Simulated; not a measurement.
**Mg2BCl: one candidate of a structure search**

The task: take a trial cell of Mg2BCl to zero force and stress.

Computed with an electronic-structure code (DFT PBE, scalar-relativistic, plane waves, PAW, unless a step's input says otherwise).

### Step 1. Starting point

The structure is trigonal, space group R3m (No. 160). Conventional cell: a = 3.909 Å, b = 3.909 Å, c = 19.158 Å, α = 90.00°, β = 90.00°, γ = 120.00°. Mg (site symmetry 3m) is surrounded by 3 B at 2.33 Å and 1 Cl at 2.47 Å. Mg (site symmetry 3m) is surrounded by 1 B at 2.33 Å and 3 Cl at 2.47 Å. B (site symmetry 3m) has 4 Mg at 2.33 Å as nearest neighbours. Cl (site symmetry 3m) is surrounded by 4 Mg at 2.47 Å.

Structure file:

```cif
data_structure
_symmetry_space_group_name_H-M 'P 1'
_symmetry_Int_Tables_number 1
_cell_length_a 6.7730
_cell_length_b 6.7730
_cell_length_c 6.7730
_cell_angle_alpha 33.542
_cell_angle_beta 33.542
_cell_angle_gamma 33.542
_cell_volume 84.49
loop_
_atom_site_label
_atom_site_type_symbol
_atom_site_fract_x
_atom_site_fract_y
_atom_site_fract_z
_atom_site_occupancy
Mg1 Mg 0.00000 0.00000 0.00000 1
Mg2 Mg 0.51530 0.51530 0.51530 1
B1 B 0.63682 0.63682 0.63682 1
Cl1 Cl 0.12911 0.12911 0.12911 1
```

A structure generator made this guess: close-packed metal layers stacked AB|C, with sites between them filled layer by layer (R3m, No. 160). Its size is a rough estimate.

### Step 2. The guess as it stands, on a coarse mesh

Contents of input.yaml:

```yaml
crystal:
  lattice:
    - [1.95435207, 1.12834569, 6.38596875]
    - [-1.95435207, 1.12834569, 6.38596875]
    - [0.0, -2.25669138, 6.38596875]
  atoms:
    - { symbol: Mg, position: [0.0, 0.0, 0.0] }
    - { symbol: Mg, position: [0.51530481, 0.51530481, 0.51530481] }
    - { symbol: B, position: [0.63682122, 0.63682122, 0.63682122] }
    - { symbol: Cl, position: [0.12911119, 0.12911119, 0.12911119] }
basis:
  ecutwfc: 420
kpoints:
  mp_grid: { grid: [6, 6, 6] }
hamiltonian:
  xc: pbe
scf:
  occupations: { method: gaussian, width: 0.1 }
  lower_state_search: "off"
output:
  forces: true
  stress: true
  eigenvalues: true
```

Launch:

```console
$ dft run input.yaml --threads 1 --pin off --max-ram 2560MiB --backend cpu --events-out ev --progress --plain --runs-dir out
```

What it wrote, shortened:

```text
Warning: RAYON_NUM_THREADS=1 ignored (pool sized by the plan → 1); use --threads N
[...]
Pseudopotentials: kind: paw
Pseudopotential: Mg, paw, valence charge 10, recommended cutoff 420 eV (normal), Mg.paw
Pseudopotential: B, paw, valence charge 3, recommended cutoff 420 eV (normal), B.paw
Pseudopotential: Cl, paw, valence charge 7, recommended cutoff 420 eV (normal), Cl.paw
Functional definition: PBE
[...]
Crystal: 4 atoms, lattice volume = 84.493 Å³
Basis set: ecut = 420 eV, 1701 PW (Γ), FFT grids on a1−a3, a2−a3, a3, exchange–correlation on 54×54×96 points (8 copies of the dense FFT grid, shifted against one another)
Bands: 19, of which v1, the nominal top of the filled ones, is band 15 counted from 1 (14 counted from 0)
Symmetry: 6 space group operations
Space group: R3m (ITA 160), of the structure as read, at distance tolerance 4.4e-5 Å
k-points: 32 of 216 (time reversal used)
[...]
SCF iter   1: F=—  HF=-5082.383331 eV  |F-HF|=—  |Δ(HF+E_count)|=         —  Δρ=3.17e-3  dr2=1.66e-2  ethr=1.77e-3  ⟨swp⟩=6.2  Hψ=3026  notcnv=0
[...]
SCF iter   8: F=-5082.379253 eV  HF=-5082.379253 eV  |F-HF|=4.05e-8  |Δ(HF+E_count)|=   9.28e-8  Δρ=7.02e-6  dr2=7.94e-8  ethr=3.33e-10  ⟨swp⟩=4.0  Hψ=2607  notcnv=0
[...]
SCF converged after 8 iterations
Free energy (F): -5082.379253 eV
[...]
E sigma→0 (E₀):  -5082.369358 eV
Entropy (-TS):   -0.019791 eV (-4.948 meV/atom)
Fermi energy:    4.967355 eV
[...]
--- Forces (eV/Å), atoms counted from 1 ---
  atom   1  Mg     0.00000000    -0.00000000    -0.59853806
  atom   2  Mg    -0.00000000     0.00000000     1.32140454
  atom   3  B      0.00000000    -0.00000000    -0.70351662
  atom   4  Cl     0.00000000    -0.00000000    -0.01938241
[...]
--- Stress (GPa, compression-positive) ---
        0.776432       0.000000       0.000000
        0.000000       0.776432       0.000000
       -0.000000       0.000000       4.211587
  P = ⅓ Tr σ = 1.9215 GPa (19.215 kbar)
--- Band table (eV; the first three rows and the last of 32) ---
  k-point 0: bands = ["-71.7836", "-70.1717", "-38.5612", "-38.5612", "-38.4760", "-36.9686", "-36.9065", "-36.9065", "-13.2160", "-2.0094", "-1.8005", "-0.8448", "-0.8448", "4.2918", "5.6513", "6.5703", "6.5703", "9.4624", "10.0526"]
[...]
```

Wall time 4.7 s (1 thread of Intel Xeon at 2.70GHz, shared host); peak memory 0.38 GiB.

From the probe: pressure 1.9 GPa, largest force 1.32 eV/Å, gap on this mesh none (metal). A cheap, loose relaxation comes first.

### Step 3. Rough relaxation on the coarse mesh

Edit input.yaml of step 2 so:

```diff
@@ -23 +23,6 @@
   eigenvalues: true
+relax:
+  adjacent_minimum: "off"
+  f_tol: 0.04
+  max_steps: 70
+  cell: { stress_tol: 0.4 }
```

Launch:

```console
$ dft run input.yaml --threads 1 --pin off --max-ram 2560MiB --backend cpu --events-out ev --progress --plain --runs-dir out
```

What it wrote:

```text
Warning: RAYON_NUM_THREADS=1 ignored (pool sized by the plan → 1); use --threads N
basis.fft_grid_basis auto: the FFT boxes are laid along the combinations [[1, 0, -1], [0, 1, -1], [0, 0, 1]] of the cell's own vectors, 3.909, 3.909 and 6.773 Å long. The dense box has 27×27×48 points. Along the cell's own vectors, as sized, it would have 48×48×48, 3.16 times as many. Of the 6 symmetry operations that the crystal satisfies within crystal.symmetry.tolerance (time reversal apart; of a slab, those that keep its plane) the dense box along the cell's own vectors carries 6, and the one as laid loses 4 of those. basis.fft_grid_basis: typed keeps the cell's own vectors: state it where this run's energies or levels are differenced outside the engine with another run's, or held beside a run that keeps those vectors.
Engine: dft, x86_64-unknown-linux-gnu
[... 5 set-up lines as earlier in the session ...]
  parameter kappa = 0.804
  parameter beta = 0.06672455060314922
  exchange = pbe_x(kappa = kappa, mu = beta*pi^2/3)
  correlation = pbe_c(beta = beta)
Crystal: 4 atoms, lattice volume = 84.493 Å³
Basis set: ecut = 420 eV, 1701 PW (Γ), FFT grids on a1−a3, a2−a3, a3, exchange–correlation on 54×54×96 points (8 copies of the dense FFT grid, shifted against one another)
Bands: 19, of which v1, the nominal top of the filled ones, is band 15 counted from 1 (14 counted from 0)
[... 2 set-up lines as earlier in the session ...]
k-points: 32 of 216 (time reversal used)
Non-local potential: Mg, projectors of the file, l = 0: 3, l = 1: 2, l = 2: 1
Non-local potential: B, projectors of the file, l = 0: 2, l = 1: 2, l = 2: 1
Non-local potential: Cl, projectors of the file, l = 0: 2, l = 1: 2, l = 2: 2
PAW form: soft (Blöchl's): semilocal exchange-correlation on the pseudo side does not see the compensation charge
PAW one-centre angular grid: Mg, 110 points (default); XC on 64 Gauss nodes
PAW one-centre angular grid: B, 110 points (default); XC on 64 Gauss nodes
PAW one-centre angular grid: Cl, 110 points (default); XC on 64 Gauss nodes
Initial density: superposition of atomic densities (neutral atoms: chi_scale 0, normalization atom), corrected by the library's trained network
Initial wavefunctions: pseudopotential atomic-orbital guess
Functional: x = pbe(κ = 0.804, μ = 0.2195149727645171), c = pbe(β = 0.06672455060314922)
SCF iter   1: F=—  HF=-5082.383331 eV  |F-HF|=—  |Δ(HF+E_count)|=         —  Δρ=3.17e-3  dr2=1.66e-2  ethr=1.77e-3  ⟨swp⟩=6.2  Hψ=3026  notcnv=0
preconditioner: auto → Kerker (q_TF=auto, 2.296 Å⁻¹)  [metal: Δε(μ)=0.033 eV  Ē_g=7.429 eV  σ=0.100 eV  W_gap=0.18  n_scr=22 (ndim 8)  ℏωp=14.0 eV  f_vac=0.001  D(μ)=3.88/eV (n_scr^D=28)]
SCF iter   2: F=—  HF=-5082.380271 eV  |F-HF|=—  |Δ(HF+E_count)|=   3.06e-3  Δρ=1.90e-3  dr2=8.34e-3  ethr=5.53e-5  ⟨swp⟩=1.8  Hψ=910  notcnv=0
SCF iter   3: F=—  HF=-5082.379548 eV  |F-HF|=—  |Δ(HF+E_count)|=   7.23e-4  Δρ=8.02e-4  dr2=9.69e-4  ethr=2.78e-5  ⟨swp⟩=2.5  Hψ=887  notcnv=0
SCF iter   4: F=—  HF=-5082.379336 eV  |F-HF|=—  |Δ(HF+E_count)|=   2.12e-4  Δρ=3.46e-4  dr2=2.48e-4  ethr=3.23e-6  ⟨swp⟩=2.2  Hψ=926  notcnv=0
SCF iter   5: F=—  HF=-5082.379315 eV  |F-HF|=—  |Δ(HF+E_count)|=   2.05e-5  Δρ=1.13e-4  dr2=3.42e-5  ethr=8.28e-7  ⟨swp⟩=2.0  Hψ=718  notcnv=0
SCF iter   6: F=—  HF=-5082.379252 eV  |F-HF|=—  |Δ(HF+E_count)|=   6.30e-5  Δρ=5.42e-5  dr2=5.21e-6  ethr=1.14e-7  ⟨swp⟩=2.0  Hψ=769  notcnv=0
SCF iter   7: F=—  HF=-5082.379253 eV  |F-HF|=—  |Δ(HF+E_count)|=   8.19e-7  Δρ=1.61e-5  dr2=6.04e-7  ethr=1.74e-8  ⟨swp⟩=2.0  Hψ=1013  notcnv=0
SCF iter   8: F=-5082.379253 eV  HF=-5082.379253 eV  |F-HF|=4.05e-8  |Δ(HF+E_count)|=   9.26e-8  Δρ=7.02e-6  dr2=7.95e-8  ethr=3.33e-10  ⟨swp⟩=4.0  Hψ=2607  notcnv=0
SCF 1 converged in 8 iterations: F = -5082.379253 eV  dr2 = 7.95e-8
relax step   1: F+E_penalty+E_count = -5082.37925322 eV  Δ(F+E_penalty+E_count) = +0.000e0 eV  max|allowed force component| = 1.321e0 eV/Å  Δτ_max = 0.0000 Å  P = +1.921 GPa  Ω = 84.493 Å³  (8 SCF iters, dr2 threshold 1.00e-7 eV, accepted)
Crystal: 4 atoms, lattice volume = 85.818 Å³
Basis set: ecut = 420 eV, 1697 PW (Γ), FFT grids on a1−a3, a2−a3, a3, exchange–correlation on 54×54×96 points (8 copies of the dense FFT grid, shifted against one another)
Initial density: handed on by an earlier stage of this run
Initial wavefunctions: those handed on with the density
iter 1 solved again at ethr=4.13e-4 eV; its pass at ethr=3.10e-3 eV (dr2=1.24e-1 eV) is discarded
SCF iter   1: F=—  HF=-5082.674039 eV  |F-HF|=—  |Δ(HF+E_count)|=         —  Δρ=9.60e-3  dr2=1.24e-1  ethr=4.13e-4  ⟨swp⟩=1.0  Hψ=3959  notcnv=0
preconditioner: auto → LDOS  [metal: Δε(μ)=0.049 eV  Ē_g=7.389 eV  σ=0.100 eV  W_gap=0.26  n_scr=22 (ndim 8)  ℏωp=13.9 eV  f_vac=0.012  D(μ)=3.78/eV (n_scr^D=30)  β→1.0]
SCF iter   2: F=—  HF=-5082.654753 eV  |F-HF|=—  |Δ(HF+E_count)|=   1.93e-2  Δρ=4.05e-3  dr2=1.77e-2  ethr=4.13e-4  ⟨swp⟩=2.0  Hψ=927  notcnv=0
preconditioner: auto → Kerker (q_TF=auto, 2.290 Å⁻¹)  [metal: Δε(μ)=0.026 eV  Ē_g=7.347 eV  σ=0.100 eV  W_gap=0.14  n_scr=22 (ndim 8)  ℏωp=13.9 eV  f_vac=0.009  D(μ)=3.98/eV (n_scr^D=36)  β→0.5]
SCF iter   3: F=—  HF=-5082.652543 eV  |F-HF|=—  |Δ(HF+E_count)|=   2.21e-3  Δρ=1.55e-3  dr2=5.09e-3  ethr=5.89e-5  ⟨swp⟩=2.0  Hψ=726  notcnv=0
SCF iter   4: F=—  HF=-5082.652123 eV  |F-HF|=—  |Δ(HF+E_count)|=   4.20e-4  Δρ=6.04e-4  dr2=9.07e-4  ethr=1.70e-5  ⟨swp⟩=2.0  Hψ=657  notcnv=0
SCF iter   5: F=—  HF=-5082.652008 eV  |F-HF|=—  |Δ(HF+E_count)|=   1.15e-4  Δρ=1.82e-4  dr2=6.56e-5  ethr=3.02e-6  ⟨swp⟩=2.8  Hψ=1029  notcnv=0
SCF iter   6: F=—  HF=-5082.651949 eV  |F-HF|=—  |Δ(HF+E_count)|=   5.93e-5  Δρ=6.30e-5  dr2=1.19e-5  ethr=2.19e-7  ⟨swp⟩=2.0  Hψ=1082  notcnv=0
SCF iter   7: F=—  HF=-5082.651947 eV  |F-HF|=—  |Δ(HF+E_count)|=   1.39e-6  Δρ=2.25e-5  dr2=2.04e-6  ethr=3.97e-8  ⟨swp⟩=2.0  Hψ=668  notcnv=0
SCF iter   8: F=-5082.651947 eV  HF=-5082.651947 eV  |F-HF|=1.81e-7  |Δ(HF+E_count)|=   4.29e-7  Δρ=9.25e-6  dr2=3.50e-7  ethr=1.33e-9  ⟨swp⟩=5.7  Hψ=2836  notcnv=0
SCF 2 converged in 8 iterations: F = -5082.651947 eV  dr2 = 3.50e-7
relax step   2: F+E_penalty+E_count = -5082.65194686 eV  Δ(F+E_penalty+E_count) = -2.727e-1 eV  max|allowed force component| = 2.761e-1 eV/Å  Δτ_max = 0.1291 Å  P = +1.240 GPa  Ω = 85.818 Å³  energy of the carried Pulay correction = -2.012e-4 eV  (8 SCF iters, dr2 threshold 4.00e-7 eV, accepted)
Crystal: 4 atoms, lattice volume = 86.752 Å³
Basis set: ecut = 420 eV, 1709 PW (Γ), FFT grids on a1−a3, a2−a3, a3, exchange–correlation on 54×54×96 points (8 copies of the dense FFT grid, shifted against one another)
iter 1 solved again at ethr=2.05e-4 eV; its pass at ethr=3.10e-3 eV (dr2=6.14e-2 eV) is discarded
SCF iter   1: F=—  HF=-5082.791163 eV  |F-HF|=—  |Δ(HF+E_count)|=         —  Δρ=6.16e-3  dr2=6.18e-2  ethr=2.05e-4  ⟨swp⟩=1.0  Hψ=3847  notcnv=0
preconditioner: auto → LDOS  [metal: Δε(μ)=0.007 eV  Ē_g=7.276 eV  σ=0.100 eV  W_gap=0.04  n_scr=22 (ndim 8)  ℏωp=13.8 eV  f_vac=0.010  D(μ)=3.54/eV (n_scr^D=30)  β→1.0]
SCF iter   2: F=—  HF=-5082.783389 eV  |F-HF|=—  |Δ(HF+E_count)|=   7.77e-3  Δρ=2.95e-3  dr2=1.06e-2  ethr=2.05e-4  ⟨swp⟩=2.0  Hψ=922  notcnv=0
SCF iter   3: F=—  HF=-5082.782110 eV  |F-HF|=—  |Δ(HF+E_count)|=   1.28e-3  Δρ=1.53e-3  dr2=5.57e-3  ethr=3.52e-5  ⟨swp⟩=2.0  Hψ=1056  notcnv=0  defer=1
SCF iter   4: F=—  HF=-5082.781213 eV  |F-HF|=—  |Δ(HF+E_count)|=   8.97e-4  Δρ=7.17e-4  dr2=1.39e-3  ethr=1.86e-5  ⟨swp⟩=2.0  Hψ=669  notcnv=0  defer=1
SCF iter   5: F=—  HF=-5082.781006 eV  |F-HF|=—  |Δ(HF+E_count)|=   2.08e-4  Δρ=3.43e-4  dr2=2.75e-4  ethr=4.64e-6  ⟨swp⟩=2.0  Hψ=757  notcnv=0  defer=1
SCF iter   6: F=—  HF=-5082.780904 eV  |F-HF|=—  |Δ(HF+E_count)|=   1.02e-4  Δρ=1.19e-4  dr2=1.79e-5  ethr=9.16e-7  ⟨swp⟩=2.0  Hψ=779  notcnv=0  defer=1
SCF iter   7: F=—  HF=-5082.780904 eV  |F-HF|=—  |Δ(HF+E_count)|=   3.90e-7  Δρ=6.14e-5  dr2=3.94e-6  ethr=5.98e-8  ⟨swp⟩=2.0  Hψ=751  notcnv=0  defer=1
SCF iter   8: F=—  HF=-5082.780905 eV  |F-HF|=—  |Δ(HF+E_count)|=   2.60e-7  Δρ=2.82e-5  dr2=1.00e-6  ethr=1.31e-8  ⟨swp⟩=2.3  Hψ=815  notcnv=0  defer=1
SCF iter   9: F=-5082.780905 eV  HF=-5082.780905 eV  |F-HF|=6.34e-8  |Δ(HF+E_count)|=   1.21e-7  Δρ=1.07e-5  dr2=1.17e-7  ethr=1.33e-9  ⟨swp⟩=6.0  Hψ=2595  notcnv=0
SCF 3 converged in 9 iterations: F = -5082.780905 eV  dr2 = 1.17e-7
relax step   3: F+E_penalty+E_count = -5082.78090457 eV  Δ(F+E_penalty+E_count) = -1.290e-1 eV  max|allowed force component| = 2.525e-1 eV/Å  Δτ_max = 0.0647 Å  P = +0.503 GPa  Ω = 86.752 Å³  energy of the carried Pulay correction = -3.413e-4 eV  (9 SCF iters, dr2 threshold 4.00e-7 eV, accepted)
[... 13 lines left out ...]
relax step   4: F+E_penalty+E_count = -5082.84928680 eV  Δ(F+E_penalty+E_count) = -6.838e-2 eV  max|allowed force component| = 1.790e-1 eV/Å  Δτ_max = 0.0472 Å  P = -0.280 GPa  Ω = 86.814 Å³  energy of the carried Pulay correction = -3.505e-4 eV  (8 SCF iters, dr2 threshold 4.00e-7 eV, accepted)
[... 12 lines left out ...]
relax step   5: F+E_penalty+E_count = -5082.86193852 eV  Δ(F+E_penalty+E_count) = -1.265e-2 eV  max|allowed force component| = 3.603e-2 eV/Å  Δτ_max = 0.0391 Å  P = -0.301 GPa  Ω = 87.393 Å³  energy of the carried Pulay correction = -4.365e-4 eV  (8 SCF iters, dr2 threshold 4.00e-7 eV, accepted)
[... 12 lines left out ...]
relax step   6: F+E_penalty+E_count = -5082.86365769 eV  Δ(F+E_penalty+E_count) = -1.719e-3 eV  max|allowed force component| = 6.598e-2 eV/Å  Δτ_max = 0.0128 Å  P = -0.016 GPa  Ω = 86.627 Å³  energy of the carried Pulay correction = -3.226e-4 eV  (7 SCF iters, dr2 threshold 4.00e-7 eV, accepted)
[... 11 lines left out ...]
relax step   7: F+E_penalty+E_count = -5082.86391272 eV  Δ(F+E_penalty+E_count) = -2.550e-4 eV  max|allowed force component| = 2.038e-2 eV/Å  Δτ_max = 0.0049 Å  P = +0.037 GPa  Ω = 86.602 Å³  energy of the carried Pulay correction = -3.188e-4 eV  (6 SCF iters, dr2 threshold 2.72e-7 eV, accepted)
Basis set: ecut = 420 eV, 1687 PW (Γ), FFT grids on a1−a3, a2−a3, a3, exchange–correlation on 50×50×108 points (8 copies of the dense FFT grid, shifted against one another)
Initial wavefunctions: pseudopotential atomic-orbital guess (no wavefunctions were taken with the density)
iter 1 solved again at ethr=4.11e-6 eV; its pass at ethr=3.10e-3 eV (dr2=1.23e-3 eV) is discarded
SCF iter   1: F=—  HF=-5082.871005 eV  |F-HF|=—  |Δ(HF+E_count)|=         —  Δρ=3.18e-4  dr2=1.18e-5  ethr=4.11e-6  ⟨swp⟩=2.3  Hψ=4311  notcnv=0
eigensolver tolerance schedule: the retry pair's looser diagonalisation over-reported the residual by 103.48 of it (diagonalisation noise at 0.16 of the residual, at the tolerance the schedule requests for it); recorded, not acted on — ethr = c·dr2/N_el stays at c = 1.0e-1
preconditioner: auto → LDOS  [metal: Δε(μ)=0.001 eV  Ē_g=7.177 eV  σ=0.100 eV  W_gap=0.01  n_scr=22 (ndim 8)  ℏωp=13.8 eV  f_vac=0.014  D(μ)=3.62/eV (n_scr^D=30)  β→1.0]
SCF iter   2: F=—  HF=-5082.871273 eV  |F-HF|=—  |Δ(HF+E_count)|=   2.67e-4  Δρ=3.76e-5  dr2=5.72e-7  ethr=3.93e-8  ⟨swp⟩=2.0  Hψ=1086  notcnv=0
SCF iter   3: F=—  HF=-5082.871271 eV  |F-HF|=—  |Δ(HF+E_count)|=   1.62e-6  Δρ=1.09e-5  dr2=7.40e-8  ethr=1.91e-9  ⟨swp⟩=2.0  Hψ=1086  notcnv=0
SCF iter   4: F=—  HF=-5082.871271 eV  |F-HF|=—  |Δ(HF+E_count)|=   1.99e-8  Δρ=3.31e-6  dr2=2.02e-8  ethr=2.47e-10  ⟨swp⟩=2.0  Hψ=1075  notcnv=0
SCF iter   5: F=—  HF=-5082.871271 eV  |F-HF|=—  |Δ(HF+E_count)|=  4.87e-10  Δρ=1.58e-6  dr2=3.38e-9  ethr=6.73e-11  ⟨swp⟩=2.1  Hψ=717  notcnv=0
SCF iter   6: F=-5082.871271 eV  HF=-5082.871271 eV  |F-HF|=9.88e-10  |Δ(HF+E_count)|=  1.26e-10  Δρ=7.77e-7  dr2=1.26e-9  ethr=8.53e-12  ⟨swp⟩=4.6  Hψ=1938  notcnv=0
SCF 8 converged in 6 iterations: F = -5082.871271 eV  dr2 = 1.26e-9
relax step   8: F+E_penalty+E_count = -5082.87127103 eV  Δ(F+E_penalty+E_count) = -7.358e-3 eV  max|allowed force component| = 2.104e-2 eV/Å  Δτ_max = 0.0000 Å  P = +0.138 GPa  Ω = 86.602 Å³  stress off target by 3.12e-1 GPa  SCF on the basis re-selected at this cell (its energy is not comparable with the rows above)  (6 SCF iters)
basis re-selected at this cell: Δ(F+E_penalty+E_count) = -7.358e-3 eV, ΔP = +0.101 GPa vs the last step (what re-selecting the basis moved, of the pressure what is left beyond the Pulay correction that the steps carried, after the strain that the cell walked since its last selection, with what the two solves' SCF thresholds leave and, on support functions, any second-order correction that the steps lacked; it is no measure of the basis error at this ecutwfc). The dense FFT grid was sized anew with the basis: this SCF ran on 25×25×54 points, the steps before it on 27×27×48, so part of this shift can come from that change (see relax.cell in the input reference). This SCF's stress stands 3.12e-1 GPa from its target on what of the cell is left free (relax.cell.stress_tol is 4.00e-1 GPa) and its largest allowed force component is 2.10e-2 eV/Å (relax.f_tol is 4.00e-2 eV/Å): within both
SCF converged after 6 iterations
Free energy (F): -5082.871271 eV
Harris-Foulkes:  -5082.871271 eV  (|F-HF|=9.88e-10)
Internal energy: -5082.853177 eV  (E = F + TS)
E sigma→0 (E₀):  -5082.862224 eV
Entropy (-TS):   -0.018094 eV (-4.524 meV/atom)
Fermi energy:    4.860367 eV
--- Per-component energies (eV) ---
  E_band       = -760.079612
  E_kinetic    = 352.758915
  E_local      = -3784.848292  (includes V_loc(G=0)·N_el)
  E_nonlocal   = 233.794073
  E_hartree    = 1362.505182
  E_xc         = -193.922725
  E_vxc        = -230.573331  (∫ρ·V_xc dr)
  E_paw        = -1322.944957  (= ΣΔE_a)
  E_vpaw       = -56.221459  (= ΣTr[D̂ρ^β])
  E_aug_tail   = 0.000081  (compensation charges beyond the density's cutoff)
  E_ewald      = -1730.195454
  E_smearing   = -0.018094  (= −TS)
  E_closure    = -0.000000  (closes the sum)
  Σ components = -5082.871271   (vs F -5082.871271, Δ=0.00e0)
--- Forces (eV/Å), atoms counted from 1 ---
  atom   1  Mg     0.00000000    -0.00000000    -0.00233162
  atom   2  Mg     0.00000000    -0.00000000     0.02105609
  atom   3  B     -0.00000000     0.00000000    -0.00710056
  atom   4  Cl    -0.00000000     0.00000000    -0.01155872
  max |Σ_I F_I| component: 6.52e-5 eV/Å
--- Stress (GPa, compression-positive) ---
        0.051020      -0.000000      -0.000000
       -0.000000       0.051020      -0.000000
       -0.000000      -0.000000       0.311743
  P = ⅓ Tr σ = 0.1379 GPa (1.379 kbar)
--- Band table (eV; the first three rows and the last of 32) ---
  k-point 0: bands = ["-71.6991", "-70.6025", "-38.4821", "-38.4821", "-38.3788", "-37.4011", "-37.3329", "-37.3329", "-12.9488", "-2.5147", "-2.0125", "0.0182", "0.0182", "2.9655", "5.3139", "6.9428", "6.9428", "8.5773", "10.2387"]
  k-point 1: bands = ["-71.6991", "-70.6024", "-38.4833", "-38.4824", "-38.3786", "-37.4009", "-37.3342", "-37.3333", "-12.8524", "-2.2544", "-1.7972", "-0.6572", "-0.1154", "3.1275", "5.4255", "6.2658", "6.6268", "9.0970", "9.5241"]
  k-point 2: bands = ["-71.6990", "-70.6023", "-38.4858", "-38.4830", "-38.3782", "-37.4007", "-37.3368", "-37.3339", "-12.6476", "-1.9941", "-1.4807", "-1.0699", "-0.3625", "3.4179", "3.6091", "6.1138", "7.1997", "8.3151", "9.0235"]
  k-point 31: bands = ["-71.6991", "-70.6025", "-38.4821", "-38.4821", "-38.3788", "-37.4011", "-37.3329", "-37.3329", "-12.9484", "-2.9128", "-1.2933", "0.0182", "0.0182", "1.9472", "6.8707", "6.9354", "6.9354", "8.1257", "9.6715"]
--- Relaxed structure (7 steps of the walk, 7 accepted, 1 SCFs on fresh bases) ---
  F+E_penalty+E_count = -5082.87127103 eV   max|allowed force component| = 2.104e-2 eV/Å   (the final SCF, on the basis selected at the relaxed cell)
  cell:  # Å, volume = 86.6016 Å³
    - [1.8308944245566088, 1.0570673888755426, 7.457764227855889]
    - [-1.8308944245566088, 1.0570673888755426, 7.457764227855889]
    - [1.831303242941961e-33, -2.1141347777510853, 7.457764227855889]
  atoms:
    - { symbol: Mg, position: [0.0009386787516882729, 0.0009386787516882729, 0.0009386787516882725] }
    - { symbol: Mg, position: [0.527004643791273, 0.527004643791273, 0.527004643791273] }
    - { symbol: B, position: [0.6249124762283623, 0.6249124762283623, 0.6249124762283623] }
    - { symbol: Cl, position: [0.12838142122867588, 0.12838142122867588, 0.12838142122867588] }
```

Run time: 60 s. Hardware: 1 thread of Intel Xeon at 2.70GHz, shared host; peak memory 0.41 GiB.

Relaxation path:

| step | E - E(step 1) (eV/cell) | largest force component (eV/Å) | pressure (GPa) | volume (Å³) |
| --- | --- | --- | --- | --- |
| 1 | 0.0000 | 1.3214 | 1.92 | 84.49 |
| 2 | -0.2727 | 0.2761 | 1.24 | 85.82 |
| 3 | -0.4017 | 0.2525 | 0.50 | 86.75 |
| 4 | -0.4700 | 0.1790 | -0.28 | 86.81 |
| 5 | -0.4827 | 0.0360 | -0.30 | 87.39 |
| 6 | -0.4844 | 0.0660 | -0.02 | 86.63 |
| 7 | -0.4847 | 0.0204 | 0.04 | 86.60 |
| 8 | -0.4920 | 0.0210 | 0.14 | 86.60 |

Step 1 is the start. Step 8 repeats the geometry before it on a plane-wave basis chosen anew for that cell, so its energy need not be comparable with the rows above.

Lengths and angles in the start's conventional setting:

|  | before | after | change |
| --- | --- | --- | --- |
| a (Å) | 3.909 | 3.662 | -6.3 % |
| b (Å) | 3.909 | 3.662 | -6.3 % |
| c (Å) | 19.158 | 22.373 | +16.8 % |
| volume (Å³/atom) | 21.12 | 21.65 | +2.5 % |
| shortest distance (Å) | 2.328 | 2.191 | -5.9 % |
| space group (0.01 Å) | R3m | R3m | same |

Forces and stress were held to the start's 6 operations: a distortion of lower symmetry was not tested.

(Part 1 of 2 ends here.)
